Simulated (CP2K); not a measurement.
# RbBr (SMILES [Br][Rb]): PBE/TZV2P-MOLOPT-PBE-GTH (core potential)

What is the energy change on altering one bond length of RbBr at PBE/TZV2P-MOLOPT-PBE-GTH (core potential)? 

The calculation is run with CP2K 2026.2.

1 further run of the same task is left out (it didn't finish).

## Step 1: Starting point

RbBr: 2 atoms, total charge 0, spin state singlet. SMILES: `[Br][Rb]`. The bond length is the measured one.

Bond lengths: Br1–Rb2 2.945 Å.

## Step 2: The energy at PBE/TZV2P-MOLOPT-PBE-GTH (core potential)

The input, molecule.inp:

```
&GLOBAL
 PROJECT_NAME molecule
 RUN_TYPE ENERGY
 PRINT_LEVEL MEDIUM
&END GLOBAL

&FORCE_EVAL
 METHOD Quickstep
 &DFT
  BASIS_SET_FILE_NAME BASIS_MOLOPT_UZH
  POTENTIAL_FILE_NAME POTENTIAL_UZH
  CHARGE 0
  MULTIPLICITY 1
  &QS
   METHOD GPW
   EPS_DEFAULT 1.0E-10
  &END QS
  ! plane-wave cutoff in Ry
  &MGRID
   CUTOFF 400
   REL_CUTOFF 50
   NGRIDS 4
  &END MGRID
  ! no periodic images
  &POISSON
   PERIODIC NONE
   POISSON_SOLVER MULTIPOLE
  &END POISSON
  ! SCF settings
  &SCF
   SCF_GUESS ATOMIC
   EPS_SCF 1.0E-06
   MAX_SCF 40
   &OT ON
    MINIMIZER CG
    PRECONDITIONER FULL_SINGLE_INVERSE
   &END OT
   &OUTER_SCF
    EPS_SCF 1.0E-06
    MAX_SCF 8
   &END OUTER_SCF
  &END SCF
  &XC
   &XC_FUNCTIONAL PBE
   &END XC_FUNCTIONAL
  &END XC
  &PRINT
   &MOMENTS
    PERIODIC F
    REFERENCE COM
    MAX_MOMENT 1
   &END MOMENTS
   &MO_CUBES
    NLUMO 3
    NHOMO -1
    WRITE_CUBE F
   &END MO_CUBES
   &HIRSHFELD OFF
   &END HIRSHFELD
  &END PRINT
 &END DFT
 &SUBSYS
  ! box in angstrom
  &CELL
   ABC [angstrom] 9.4 9.4 12.3
   PERIODIC NONE
  &END CELL
  &COORD
   UNIT bohr
   Br     0.0000000     0.0000000     0.0000000
   Rb     0.0000000     0.0000000     5.5647597
  &END COORD
  &TOPOLOGY
   &CENTER_COORDINATES
   &END CENTER_COORDINATES
  &END TOPOLOGY
  &KIND Br
   BASIS_SET TZV2P-MOLOPT-PBE-GTH-q7
   POTENTIAL GTH-PBE-q7
  &END KIND
  &KIND Rb
   BASIS_SET TZV2P-MOLOPT-PBE-GTH-q9
   POTENTIAL GTH-PBE-q9
  &END KIND
 &END SUBSYS
&END FORCE_EVAL
```

Started as:

```
$ OMP_NUM_THREADS=1 cp2k.psmp molecule.inp > molecule.out
```

The log of the run:

```text
CP2K| version string:                                       CP2K version 2026.2
[...]
 GLOBAL| Method name                                                        CP2K
[...]
 GLOBAL| Run type                                                         ENERGY
[...]
 DFT| Spin restricted Kohn-Sham (RKS) calculation                            RKS
 DFT| Multiplicity                                                             1
[...]
 DFT| Charge                                                                   0
[...]
 FUNCTIONAL| PBE:
 QS| Method:                                                                 GPW
[...]
 QS| Density cutoff [a.u.]:                                                200.0
[...]
 QS| Relative density cutoff [a.u.]:                                        25.0
[...]
                             - Atoms:                                          2
[...]
                             - Spherical basis functions:                     52
[...]
 Number of electrons:                                                         16
[...]
     1 OT CG       0.80E-01    1.6     0.15499242       -37.3005835941 -3.73E+01
[...]
    23 OT CG       0.11E+00    1.6     0.00000083       -37.5474934919 -5.38E-11
  *** SCF run converged in    23 steps ***
[...]
  Overlap energy of the core charge distribution:               0.00000000000002
  Self energy of the core charge distribution:                -74.61993160757149
  Core Hamiltonian energy:                                     16.61867678198780
  Hartree energy:                                              26.83864470795804
  Exchange-correlation energy:                                 -6.38488337424537
  Total energy:                                               -37.54749349187100
[...]
                     Mulliken Population Analysis
 #  Atom  Element  Kind  Atomic population                           Net charge
       1     Br       1          7.713637                             -0.713637
       2     Rb       2          8.286363                              0.713637
 # Total charge                             16.000000                 -0.000000
[...]
  Dipole moment [Debye]
    X= -0.4802897E-05 Y=  0.3522640E-05 Z=  0.1015796E+02  Total=     10.1579581
[...]
 HOMO - LUMO gap [eV] :    2.800926
 ENERGY| Total FORCE_EVAL ( QS ) energy [hartree]            -37.547493491871002
[...]
```

Wall time 61 s (1 thread of Arm Neoverse V1, shared host); peak memory 0.88 GiB.

## Step 3: The distorted shape, same level

The input, gas.inp:

```
&GLOBAL
   PROJECT_NAME gas
   RUN_TYPE ENERGY
   PRINT_LEVEL MEDIUM
&END

&FORCE_EVAL
   METHOD QS
   &DFT
      BASIS_SET_FILE_NAME BASIS_MOLOPT_UZH
      POTENTIAL_FILE_NAME POTENTIAL_UZH
      &QS
         METHOD GPW
         EPS_DEFAULT 1.0E-10
      &END
      &MGRID
         CUTOFF 400
         REL_CUTOFF 50
         NGRIDS 4
      &END
      &POISSON
         PERIODIC NONE
         POISSON_SOLVER MULTIPOLE
      &END
      &SCF
         SCF_GUESS ATOMIC
         EPS_SCF 1.0E-06
         MAX_SCF 50
         &OT
            MINIMIZER CG
            PRECONDITIONER FULL_SINGLE_INVERSE
         &END
         &OUTER_SCF
            EPS_SCF 1.0E-06
            MAX_SCF 10
         &END
      &END
      &XC
         &XC_FUNCTIONAL PBE
         &END
      &END
      &PRINT
         &MOMENTS
            PERIODIC F
            REFERENCE COM
            MAX_MOMENT 1
         &END
         &MO_CUBES
            NLUMO 1
            NHOMO -1
            WRITE_CUBE F
         &END
         &HIRSHFELD OFF
         &END
      &END
   &END
   &SUBSYS
      &CELL
         ABC 9.4 9.4 12.8
         PERIODIC NONE
      &END
      &COORD
         UNIT bohr
         Br     0.0000000     0.0000000    -0.8347979
         Rb     0.0000000     0.0000000     5.5647597
      &END
      &TOPOLOGY
         &CENTER_COORDINATES
         &END
      &END
      &KIND Br
         BASIS_SET TZV2P-MOLOPT-PBE-GTH-q7
         POTENTIAL GTH-PBE-q7
      &END
      &KIND Rb
         BASIS_SET TZV2P-MOLOPT-PBE-GTH-q9
         POTENTIAL GTH-PBE-q9
      &END
   &END
&END
```

Started as:

```
$ OMP_NUM_THREADS=1 cp2k.psmp -i gas.inp > gas.out 2>&1
```

The log of the run:

```text
CP2K| version string:                                       CP2K version 2026.2
[...]
 GLOBAL| Method name                                                        CP2K
[...]
 GLOBAL| Run type                                                         ENERGY
[...]
 DFT| Spin restricted Kohn-Sham (RKS) calculation                            RKS
 DFT| Multiplicity                                                             1
[...]
 DFT| Charge                                                                   0
[...]
 FUNCTIONAL| PBE:
 QS| Method:                                                                 GPW
[...]
 QS| Density cutoff [a.u.]:                                                200.0
[...]
 QS| Relative density cutoff [a.u.]:                                        25.0
[...]
                             - Atoms:                                          2
[...]
                             - Spherical basis functions:                     52
[...]
 Number of electrons:                                                         16
[...]
     1 OT CG       0.80E-01    1.6     0.21805445       -37.1362799363 -3.71E+01
[...]
    24 OT CG       0.17E+00    1.7     0.00000073       -37.5381299893 -6.56E-11
  *** SCF run converged in    24 steps ***
[...]
  Overlap energy of the core charge distribution:               0.00000000000000
  Self energy of the core charge distribution:                -74.61993160757149
  Core Hamiltonian energy:                                     16.52527475929233
  Hartree energy:                                              26.91131030499218
  Exchange-correlation energy:                                 -6.35478344597976
  Total energy:                                               -37.53812998926674
[...]
                     Mulliken Population Analysis
 #  Atom  Element  Kind  Atomic population                           Net charge
       1     Br       1          7.733890                             -0.733890
       2     Rb       2          8.266110                              0.733890
 # Total charge                             16.000000                  0.000000
[...]
  Dipole moment [Debye]
    X=  0.7002830E-05 Y= -0.3990699E-05 Z=  0.1229445E+02  Total=     12.2944477
[...]
 HOMO - LUMO gap [eV] :    1.976244
 ENERGY| Total FORCE_EVAL ( QS ) energy [hartree]            -37.538129989266743
[...]
```

Run time: 65 s. Hardware: 1 thread of Arm Neoverse V1, shared host; peak memory 0.92 GiB.

## Step 4: Results

Level: PBE/TZV2P-MOLOPT-PBE-GTH (core potential).

| quantity | value |
| --- | --- |
| first shape: total energy | -37.54749 Eh |
| first shape: dipole moment | 10.16 D |
| first shape: HOMO energy | -4.48 eV |
| first shape: LUMO energy | -1.68 eV |
| first shape: HOMO–LUMO gap | 2.80 eV |
| distorted shape: total energy | -37.53813 Eh |
| distorted shape: dipole moment | 12.29 D |
| distorted shape: HOMO energy | -4.01 eV |
| distorted shape: LUMO energy | -2.03 eV |
| distorted shape: HOMO–LUMO gap | 1.98 eV |
| energy change with the Br1–Rb2 bond stretched from 2.945 to 3.386 Å | 0.255 eV |

What this shows: With the Br1–Rb2 bond stretched from 2.945 to 3.386 Å the energy rises by 0.25 eV (5.9 kcal/mol). The first shape isn't relaxed at this level, so the change isn't measured from a minimum.
